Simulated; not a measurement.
# LiTa: what a guessed cell relaxes into, part 2 of 2

Where does this trial cell of LiTa go when cell and atoms are let free?

DFT PBE, scalar-relativistic, plane waves, PAW.

## 4. Relaxation on the finer mesh

The end of the coarse run is made exact in the group found at a tolerance of 0.06 Å and reduced to its primitive cell.

The input, input.yaml:

```yaml
crystal:
  lattice:
    - [0.0, 2.5011020326, 2.5011020326]
    - [2.5011020326, 0.0, 2.5011020326]
    - [2.5011020326, 2.5011020326, 0.0]
  atoms:
    - { symbol: Li, position: [0.5, 0.5, 0.5] }
    - { symbol: Ta, position: [0.0, 0.0, 0.0] }
basis:
  ecutwfc: 420
kpoints:
  mp_grid: { grid: [20, 20, 20] }
hamiltonian:
  xc: pbe
scf:
  occupations: { method: gaussian, width: 0.1 }
output:
  forces: true
  stress: true
  eigenvalues: true
relax:
  adjacent_minimum: "off"
  f_tol: 0.01
  max_steps: 80
  cell: { stress_tol: 0.05 }
```

The run is started by

```
$ dft run input.yaml --threads 1 --pin off --max-ram 2048MiB --backend cpu --events-out ev --progress --plain --runs-dir out
```

Output:

```text
Warning: RAYON_NUM_THREADS=1 ignored (pool sized by the plan → 1); use --threads N
Engine: dft, x86_64-unknown-linux-gnu
Pseudopotentials: kind: paw
Pseudopotential: Li, paw, valence charge 3, recommended cutoff 420 eV (normal), Li.paw
Pseudopotential: Ta, paw, valence charge 13, recommended cutoff 420 eV (normal), Ta.paw
Functional definition: PBE
  parameter kappa = 0.804
  parameter beta = 0.06672455060314922
  exchange = pbe_x(kappa = kappa, mu = beta*pi^2/3)
  correlation = pbe_c(beta = beta)
Crystal: 2 atoms, lattice volume = 31.291 Å³
Basis set: ecut = 420 eV, 609 PW (Γ), exchange–correlation on 48×48×48 points (8 copies of the dense FFT grid, shifted against one another)
Bands: 12, of which v1, the nominal top of the filled ones, is band 8 counted from 1 (7 counted from 0)
Symmetry: 48 space group operations
Space group: Fm-3m (ITA 225), of the structure as read, at distance tolerance 3.2e-5 Å
k-points: 256 of 8000
Non-local potential: Li, projectors of the file, l = 0: 3, l = 1: 2, l = 2: 1
Non-local potential: Ta, projectors of the file, l = 0: 3, l = 1: 2, l = 2: 2, l = 3: 1
PAW form: soft (Blöchl's): semilocal exchange-correlation on the pseudo side does not see the compensation charge
PAW one-centre angular grid: Li, 110 points (default); XC on 64 Gauss nodes
PAW one-centre angular grid: Ta, 590 points (default); XC on 64 Gauss nodes
Initial density: superposition of atomic densities (neutral atoms: chi_scale 0, normalization atom), corrected by the library's trained network
Initial wavefunctions: pseudopotential atomic-orbital guess
Functional: x = pbe(κ = 0.804, μ = 0.2195149727645171), c = pbe(β = 0.06672455060314922)
SCF iter   1: F=—  HF=-10134.141019 eV  |F-HF|=—  |Δ(HF+E_count)|=         —  Δρ=1.02e-2  dr2=1.20e-2  ethr=1.77e-3  ⟨swp⟩=5.0  Hψ=17015  notcnv=0
preconditioner: auto → none  [metal: Δε(μ)=0.012 eV  Ē_g=4.529 eV  σ=0.100 eV  W_gap=0.07  n_scr=8 (ndim 8)  ℏωp=16.3 eV  f_vac=0.000  D(μ)=1.94/eV (n_scr^D=14)  sad-step TF]
SCF iter   2: F=—  HF=-10134.140886 eV  |F-HF|=—  |Δ(HF+E_count)|=   1.33e-4  Δρ=5.91e-3  dr2=4.21e-3  ethr=7.48e-5  ⟨swp⟩=1.1  Hψ=5142  notcnv=0
SCF iter   3: F=—  HF=-10134.141109 eV  |F-HF|=—  |Δ(HF+E_count)|=   2.23e-4  Δρ=3.15e-4  dr2=2.64e-5  ethr=2.63e-5  ⟨swp⟩=1.8  Hψ=3664  notcnv=0
SCF iter   4: F=—  HF=-10134.141102 eV  |F-HF|=—  |Δ(HF+E_count)|=   7.17e-6  Δρ=1.17e-4  dr2=5.42e-6  ethr=1.65e-7  ⟨swp⟩=2.4  Hψ=4942  notcnv=0
iter 5 did not close the SCF: its close was put off for the readings that it lacked (scf_convergence_deferred on its scf_iter line)
SCF iter   5: F=-10134.141100 eV  HF=-10134.141100 eV  |F-HF|=1.15e-8  |Δ(HF+E_count)|=   1.95e-6  Δρ=1.68e-5  dr2=2.74e-8  ethr=3.39e-8  ⟨swp⟩=2.1  Hψ=4349  notcnv=0
SCF iter   6: F=-10134.141100 eV  HF=-10134.141100 eV  |F-HF|=8.09e-10  |Δ(HF+E_count)|=   2.00e-8  Δρ=3.57e-6  dr2=1.09e-9  ethr=1.71e-10  ⟨swp⟩=2.3  Hψ=10855  notcnv=0
SCF 1 converged in 6 iterations: F = -10134.141100 eV  dr2 = 1.09e-9
relax step   1: F+E_penalty+E_count = -10134.14110037 eV  Δ(F+E_penalty+E_count) = +0.000e0 eV  max|allowed force component| = 4.174e-30 eV/Å  Δτ_max = 0.0000 Å  P = +0.175 GPa  Ω = 31.291 Å³  (6 SCF iters, dr2 threshold 1.00e-7 eV, accepted)
Crystal: 2 atoms, lattice volume = 31.379 Å³
Initial density: handed on by an earlier stage of this run
Initial wavefunctions: those handed on with the density
iter 1 solved again at ethr=4.73e-9 eV; its pass at ethr=3.10e-3 eV (dr2=7.57e-7 eV) is discarded
SCF iter   1: F=—  HF=-10134.141117 eV  |F-HF|=—  |Δ(HF+E_count)|=         —  Δρ=5.92e-5  dr2=5.17e-7  ethr=4.73e-9  ⟨swp⟩=3.4  Hψ=20660  notcnv=0
preconditioner: auto → none  [metal: Δε(μ)=0.004 eV  Ē_g=4.533 eV  σ=0.100 eV  W_gap=0.02  n_scr=8 (ndim 8)  ℏωp=16.2 eV  f_vac=0.000  D(μ)=1.92/eV (n_scr^D=14)]
SCF iter   2: F=—  HF=-10134.141110 eV  |F-HF|=—  |Δ(HF+E_count)|=   6.50e-6  Δρ=3.11e-5  dr2=1.32e-7  ethr=3.23e-9  ⟨swp⟩=1.8  Hψ=4514  notcnv=0
SCF iter   3: F=-10134.141110 eV  HF=-10134.141110 eV  |F-HF|=6.77e-9  |Δ(HF+E_count)|=   3.25e-9  Δρ=4.10e-6  dr2=8.05e-9  ethr=4.77e-10  ⟨swp⟩=4.5  Hψ=10305  notcnv=0
SCF 2 converged in 3 iterations: F = -10134.141110 eV  dr2 = 8.05e-9
relax step   2: F+E_penalty+E_count = -10134.14111029 eV  Δ(F+E_penalty+E_count) = -9.923e-6 eV  max|allowed force component| = 2.235e-30 eV/Å  Δτ_max = 0.0000 Å  P = -0.080 GPa  Ω = 31.379 Å³  energy of the carried Pulay correction = -1.601e-5 eV  (3 SCF iters, dr2 threshold 7.64e-8 eV, accepted)
Crystal: 2 atoms, lattice volume = 31.352 Å³
iter 1 solved again at ethr=5.89e-10 eV; its pass at ethr=3.10e-3 eV (dr2=9.42e-8 eV) is discarded
SCF iter   1: F=—  HF=-10134.141128 eV  |F-HF|=—  |Δ(HF+E_count)|=         —  Δρ=1.82e-5  dr2=5.09e-8  ethr=5.89e-10  ⟨swp⟩=3.3  Hψ=20496  notcnv=0
preconditioner: auto → none  [metal: Δε(μ)=0.004 eV  Ē_g=4.537 eV  σ=0.100 eV  W_gap=0.02  n_scr=8 (ndim 8)  ℏωp=16.2 eV  f_vac=0.000  D(μ)=1.92/eV (n_scr^D=14)]
SCF iter   2: F=-10134.141122 eV  HF=-10134.141122 eV  |F-HF|=2.94e-9  |Δ(HF+E_count)|=   6.34e-6  Δρ=9.16e-6  dr2=1.21e-8  ethr=9.95e-11  ⟨swp⟩=2.8  Hψ=11186  notcnv=0
SCF 3 converged in 2 iterations: F = -10134.141122 eV  dr2 = 1.21e-8
relax step   3: F+E_penalty+E_count = -10134.14112214 eV  Δ(F+E_penalty+E_count) = -1.185e-5 eV  max|allowed force component| = 3.090e-30 eV/Å  Δτ_max = 0.0000 Å  P = -0.000 GPa  Ω = 31.352 Å³  energy of the carried Pulay correction = -1.099e-5 eV  (2 SCF iters, dr2 threshold 1.59e-8 eV, accepted)
Initial wavefunctions: pseudopotential atomic-orbital guess (no wavefunctions were taken with the density)
iter 1 solved again at ethr=5.13e-8 eV; its pass at ethr=3.10e-3 eV (dr2=8.21e-6 eV) is discarded
SCF iter   1: F=—  HF=-10134.141138 eV  |F-HF|=—  |Δ(HF+E_count)|=         —  Δρ=1.03e-5  dr2=1.34e-8  ethr=5.13e-8  ⟨swp⟩=3.0  Hψ=24353  notcnv=0
SCF iter   2: F=—  HF=-10134.141132 eV  |F-HF|=—  |Δ(HF+E_count)|=   5.99e-6  Δρ=5.30e-6  dr2=3.21e-9  ethr=8.35e-11  ⟨swp⟩=2.0  Hψ=4963  notcnv=0
SCF iter   3: F=—  HF=-10134.141132 eV  |F-HF|=—  |Δ(HF+E_count)|=  2.67e-10  Δρ=8.29e-7  dr2=3.36e-10  ethr=2.01e-11  ⟨swp⟩=2.1  Hψ=4855  notcnv=0
SCF iter   4: F=-10134.141132 eV  HF=-10134.141132 eV  |F-HF|=3.64e-12  |Δ(HF+E_count)|=  1.13e-10  Δρ=1.78e-7  dr2=6.63e-12  ethr=1.00e-12  ⟨swp⟩=4.2  Hψ=13732  notcnv=0
SCF 4 converged in 4 iterations: F = -10134.141132 eV  dr2 = 6.63e-12
relax step   4: F+E_penalty+E_count = -10134.14113234 eV  Δ(F+E_penalty+E_count) = -1.019e-5 eV  max|allowed force component| = 2.564e-30 eV/Å  Δτ_max = 0.0000 Å  P = +0.001 GPa  Ω = 31.352 Å³  stress off target by 5.02e-4 GPa  SCF on the basis re-selected at this cell (its energy is not comparable with the rows above)  (4 SCF iters)
basis re-selected at this cell: Δ(F+E_penalty+E_count) = -1.019e-5 eV, ΔP = +0.001 GPa vs the last step (what re-selecting the basis moved, of the pressure what is left beyond the Pulay correction that the steps carried, after the strain that the cell walked since its last selection, with what the two solves' SCF thresholds leave and, on support functions, any second-order correction that the steps lacked; it is no measure of the basis error at this ecutwfc). This SCF's stress stands 5.02e-4 GPa from its target on what of the cell is left free (relax.cell.stress_tol is 5.00e-2 GPa) and its largest allowed force component is 2.56e-30 eV/Å (relax.f_tol is 1.00e-2 eV/Å): within both
SCF converged after 4 iterations
Free energy (F): -10134.141132 eV
Harris-Foulkes:  -10134.141132 eV  (|F-HF|=3.64e-12)
Internal energy: -10134.131541 eV  (E = F + TS)
E sigma→0 (E₀):  -10134.136337 eV
Entropy (-TS):   -0.009591 eV (-4.796 meV/atom)
Fermi energy:    11.560038 eV
--- Per-component energies (eV) ---
  E_band       = -256.118990
  E_kinetic    = 386.106409
  E_local      = -837.983416  (includes V_loc(G=0)·N_el)
  E_nonlocal   = -19.129671
  E_hartree    = 277.231458
  E_xc         = -227.359657
  E_vxc        = -215.433494  (∫ρ·V_xc dr)
  E_paw        = -8416.840028  (= ΣΔE_a)
  E_vpaw       = -124.141846  (= ΣTr[D̂ρ^β])
  E_aug_tail   = 0.000144  (compensation charges beyond the density's cutoff)
  E_ewald      = -1296.156780
  E_smearing   = -0.009591  (= −TS)
  E_closure    = 0.000000  (closes the sum)
  Σ components = -10134.141132   (vs F -10134.141132, Δ=0.00e0)
--- Forces (eV/Å), atoms counted from 1 ---
  atom   1  Li     0.00000000    -0.00000000     0.00000000
  atom   2  Ta    -0.00000000     0.00000000    -0.00000000
  max |Σ_I F_I| component: 4.62e-30 eV/Å
--- Stress (GPa, compression-positive) ---
        0.000502      -0.000000       0.000000
       -0.000000       0.000502      -0.000000
        0.000000      -0.000000       0.000502
  P = ⅓ Tr σ = 0.0005 GPa (0.005 kbar)
--- Band table (eV; the first three rows and the last of 256) ---
  k-point 0: bands = ["-56.4103", "-32.9985", "-22.7752", "-22.7752", "-22.7752", "5.5133", "11.9219", "11.9219", "11.9219", "13.1675", "13.1675", "20.1823"]
  k-point 1: bands = ["-56.4102", "-32.9986", "-22.7790", "-22.7758", "-22.7758", "5.5633", "11.8635", "11.9460", "11.9460", "13.1225", "13.1225", "20.1815"]
  k-point 2: bands = ["-56.4096", "-32.9989", "-22.7900", "-22.7776", "-22.7776", "5.7100", "11.7051", "12.0012", "12.0012", "13.0187", "13.0187", "20.1598"]
  k-point 255: bands = ["-56.4000", "-32.9972", "-22.8916", "-22.8916", "-22.8349", "10.3072", "10.3072", "10.6473", "11.3302", "15.1546", "15.5900", "16.2887"]
--- Relaxed structure (3 steps of the walk, 3 accepted, 1 SCFs on fresh bases) ---
  F+E_penalty+E_count = -10134.14113234 eV   max|allowed force component| = 2.564e-30 eV/Å   (the final SCF, on the basis selected at the relaxed cell)
  cell:  # Å, volume = 31.3515 Å³
    - [-5.7482165746103375e-34, 2.5027039902575985, 2.5027039902575985]
    - [2.5027039902575985, -9.378669148048446e-34, 2.5027039902575985]
    - [2.5027039902575985, 2.5027039902575985, -8.375517779072126e-34]
  atoms:
    - { symbol: Li, position: [0.5, 0.5, 0.5] }
    - { symbol: Ta, position: [4.511909398716578e-37, -5.013232665232917e-37, -6.015879198269697e-37] }
```

It took 9.6 s on 1 thread of Intel Xeon 6975P-C (Granite Rapids), shared host; peak memory 0.47 GiB.

Step by step:

| step | energy from step 1 (eV/cell) | largest force component (eV/Å) | pressure (GPa) | volume (Å³) |
| --- | --- | --- | --- | --- |
| 1 | 0.0000 | 0.0000 | 0.17 | 31.29 |
| 2 | 0.0000 | 0.0000 | -0.08 | 31.38 |
| 3 | 0.0000 | 0.0000 | 0.00 | 31.35 |
| 4 | 0.0000 | 0.0000 | 0.00 | 31.35 |

Step 1 is the start. Step 4 repeats the geometry before it on a plane-wave basis chosen anew for that cell, so its energy need not be comparable with the rows above.

Lengths and angles in the start's conventional setting:

|  | before | after | change |
| --- | --- | --- | --- |
| a (Å) | 5.002 | 5.005 | +0.1 % |
| b (Å) | 5.002 | 5.005 | +0.1 % |
| c (Å) | 5.002 | 5.005 | +0.1 % |
| volume (Å³/atom) | 15.65 | 15.68 | +0.2 % |
| shortest distance (Å) | 2.501 | 2.503 | +0.1 % |
| space group (0.01 Å) | Fm-3m | Fm-3m | same |

The run keeps the 48 symmetry operations of the start, so it could not have lowered the symmetry.

## 5. Variant: xc r2scan, lower_state_search standard, ecutwfc left out

The input, input.yaml:

```yaml
crystal:
  lattice:
    - [0.0, 2.5027039903, 2.5027039903]
    - [2.5027039903, 0.0, 2.5027039903]
    - [2.5027039903, 2.5027039903, 0.0]
  atoms:
    - { symbol: Li, position: [0.5, 0.5, 0.5] }
    - { symbol: Ta, position: [0.0, 0.0, 0.0] }
kpoints:
  mp_grid: { grid: [20, 20, 20] }
hamiltonian:
  xc: r2scan
scf:
  occupations: { method: gaussian, width: 0.1 }
  lower_state_search: standard
output:
  forces: true
  eigenvalues: true
  stress: true
```

The run is started by

```
$ dft run input.yaml --threads 1 --pin off --max-ram 2048MiB --backend cpu --events-out ev --progress --plain --runs-dir out
```

Output:

```text
Warning: RAYON_NUM_THREADS=1 ignored (pool sized by the plan → 1); use --threads N
[... 2 set-up lines as earlier in the session ...]
Pseudopotential: Li, paw, valence charge 3, recommended cutoff 500 eV (meta_gga), Li.paw
Pseudopotential: Ta, paw, valence charge 13, recommended cutoff 500 eV (meta_gga), Ta.paw
Functional definition: r2SCAN
  parameter k0 = 0.174
  parameter k1 = 0.065
  parameter a1 = 4.9479
  exchange = r2scan_x(k0 = k0, k1 = k1, a1 = a1)
  correlation = r2scan_c
Crystal: 2 atoms, lattice volume = 31.352 Å³
Basis set: ecut = 500 eV, 821 PW (Γ), exchange–correlation on 108×108×108 points (64 copies of the dense FFT grid, shifted against one another)
Bands: 12, of which v1, the nominal top of the filled ones, is band 8 counted from 1 (7 counted from 0)
[... 2 set-up lines as earlier in the session ...]
k-points: 256 of 8000
[... 3 set-up lines as earlier in the session ...]
PAW frozen core: Ta, regenerated for the run's functional (the file was generated under x = pbe(κ = 0.804, μ = 0.2195149727645171), c = pbe(β = 0.06672455060314922))
PAW one-centre angular grid: Li, 302 points (default); XC on 327 of its mesh's 2665 points in the sphere
PAW one-centre angular grid: Ta, 590 points (default); XC on 160 Gauss nodes
[... 2 set-up lines as earlier in the session ...]
Functional: x = r2scan, c = r2scan; τ floored in thin density (d = 2e-4 eV/Å³)
SCF iter   1: F=-10146.476463 eV  HF=-10146.442947 eV  |F-HF|=3.35e-2  |Δ(HF+E_count)|=         —  Δρ=1.06e-2  dr2=1.04e-2  dr2_τ=1.44e-2  ethr=1.77e-3  ⟨swp⟩=5.5  Hψ=19204  notcnv=0
preconditioner: auto → none  [metal: Δε(μ)=0.001 eV  Ē_g=4.827 eV  σ=0.100 eV  W_gap=0.01  n_scr=8 (ndim 8)  ℏωp=16.2 eV  f_vac=0.000  D(μ)=1.67/eV (n_scr^D=14)  sad-step TF]
SCF iter   2: F=-10146.479121 eV  HF=-10146.476135 eV  |F-HF|=2.99e-3  |Δ(HF+E_count)|=   3.32e-2  Δρ=6.57e-3  dr2=3.89e-3  dr2_τ=2.78e-4  ethr=6.50e-5  ⟨swp⟩=2.0  Hψ=7887  notcnv=0  defer=2
SCF iter   3: F=-10146.479944 eV  HF=-10146.479889 eV  |F-HF|=5.54e-5  |Δ(HF+E_count)|=   3.75e-3  Δρ=6.60e-4  dr2=8.71e-5  dr2_τ=6.83e-6  ethr=2.43e-5  ⟨swp⟩=3.0  Hψ=5911  notcnv=0  defer=2
SCF iter   4: F=-10146.479964 eV  HF=-10146.479960 eV  |F-HF|=3.51e-6  |Δ(HF+E_count)|=   7.18e-5  Δρ=2.04e-4  dr2=9.50e-6  dr2_τ=1.42e-6  ethr=5.44e-7  ⟨swp⟩=3.0  Hψ=5016  notcnv=0  defer=2
SCF iter   5: F=-10146.479965 eV  HF=-10146.479968 eV  |F-HF|=2.80e-6  |Δ(HF+E_count)|=   7.35e-6  Δρ=8.64e-5  dr2=3.53e-6  dr2_τ=7.40e-7  ethr=5.94e-8  ⟨swp⟩=2.0  Hψ=4664  notcnv=0  defer=2
SCF iter   6: F=-10146.479966 eV  HF=-10146.479966 eV  |F-HF|=1.29e-9  |Δ(HF+E_count)|=   1.27e-6  Δρ=6.71e-6  dr2=1.17e-8  dr2_τ=1.04e-9  ethr=6.25e-10  ⟨swp⟩=4.5  Hψ=15169  notcnv=0
SCF 1 converged in 6 iterations: F = -10146.479966 eV  dr2 = 1.17e-8
SCF converged after 6 iterations
Free energy (F): -10146.479966 eV
Harris-Foulkes:  -10146.479966 eV  (|F-HF|=1.29e-9)
Internal energy: -10146.471592 eV  (E = F + TS)
E sigma→0 (E₀):  -10146.475779 eV
Entropy (-TS):   -0.008375 eV (-4.187 meV/atom)
Fermi energy:    11.489061 eV
--- Per-component energies (eV) ---
  E_band       = -272.486260
  E_kinetic    = 386.846570
  E_local      = -837.915613  (includes V_loc(G=0)·N_el)
  E_nonlocal   = -19.106813
  E_hartree    = 277.202819
  E_xc         = -212.650728
  E_vxc        = -233.793531  (∫ρ·V_xc dr)
  E_paw        = -8443.934738  (= ΣΔE_a)
  E_vpaw       = -134.852229  (= ΣTr[D̂ρ^β])
  E_aug_tail   = -0.000028  (compensation charges beyond the density's cutoff)
  E_vtau       = 11.931985  (kinetic-family band-sum trace: ∫τ·v_τ [+ j·A + Jᵃ·Aᵃ] dr)
  E_ewald      = -1296.156780
  E_core_change = -0.756280  (= ΣΔE_core)
  E_smearing   = -0.008375  (= −TS)
  E_closure    = 0.000000  (closes the sum)
  Σ components = -10146.479966   (vs F -10146.479966, Δ=0.00e0)
--- Forces (eV/Å), atoms counted from 1 ---
  atom   1  Li     0.00000000     0.00000000    -0.00000000
  atom   2  Ta    -0.00000000     0.00000000     0.00000000
  max |Σ_I F_I| component: 5.98e-30 eV/Å
--- Stress (GPa, compression-positive) ---
       -1.649092      -0.000000       0.000000
       -0.000000      -1.649092       0.000000
        0.000000       0.000000      -1.649092
  P = ⅓ Tr σ = -1.6491 GPa (-16.491 kbar)
--- Band table (eV; the first three rows and the last of 256) ---
  k-point 0: bands = ["-58.4013", "-34.5846", "-24.1048", "-24.1048", "-24.1048", "5.0251", "11.8969", "11.8969", "11.8969", "13.1391", "13.1391", "20.7480"]
  k-point 1: bands = ["-58.4010", "-34.5847", "-24.1090", "-24.1055", "-24.1055", "5.0781", "11.8333", "11.9223", "11.9223", "13.0947", "13.0947", "20.7428"]
  k-point 2: bands = ["-58.4004", "-34.5849", "-24.1210", "-24.1074", "-24.1074", "5.2340", "11.6603", "11.9802", "11.9802", "12.9934", "12.9934", "20.7071"]
  k-point 255: bands = ["-58.3893", "-34.5829", "-24.2307", "-24.2307", "-24.1698", "10.0906", "10.0906", "10.4815", "11.3076", "15.3106", "15.8105", "16.4567"]
```

Wall time 5.4 s (1 thread of Intel Xeon 6975P-C (Granite Rapids), shared host); peak memory 0.54 GiB.

| run | ending | energy change | pressure (GPa) | gap (eV) | force (eV/Å) | cycles | time |
| --- | --- | --- | --- | --- | --- | --- | --- |
| step 4 | converged | - | 0.0 | 0.00 | 0.00 | - | 9.6 s |
| variant | converged | not comparable | -1.6 | 0.00 | 0.00 | 6 | 5.4 s |

A change of functional puts the total energy on another scale; the pressure goes from 0.0 to -1.6 GPa. The search for lower states and cutoff changed too.

## 6. Summary of results

This closing draws on all 2 parts. Changes of volume or cell count from the first structure of part 1.

```
                              quantity                                                                      value
symmetry at the end (tolerance 0.05 Å)                                                space group Fm-3m (No. 225)
                     conventional cell  a = 5.005 Å, b = 5.005 Å, c = 5.005 Å, α = 90.00°, β = 90.00°, γ = 90.00°
                                volume                                                              15.68 Å³/atom
              energy over the elements                                                              +1.40 eV/atom
                       gap on the mesh                                                               none (metal)
```

The space group Fm-3m (No. 225) is kept, and the volume per atom grows by 38.3 % from the first guess. With a positive formation energy it can't be a ground state. No finished test with a distortion of lower symmetry is shown, so the end may be a saddle point. The runs treat Ta without spin-orbit coupling.
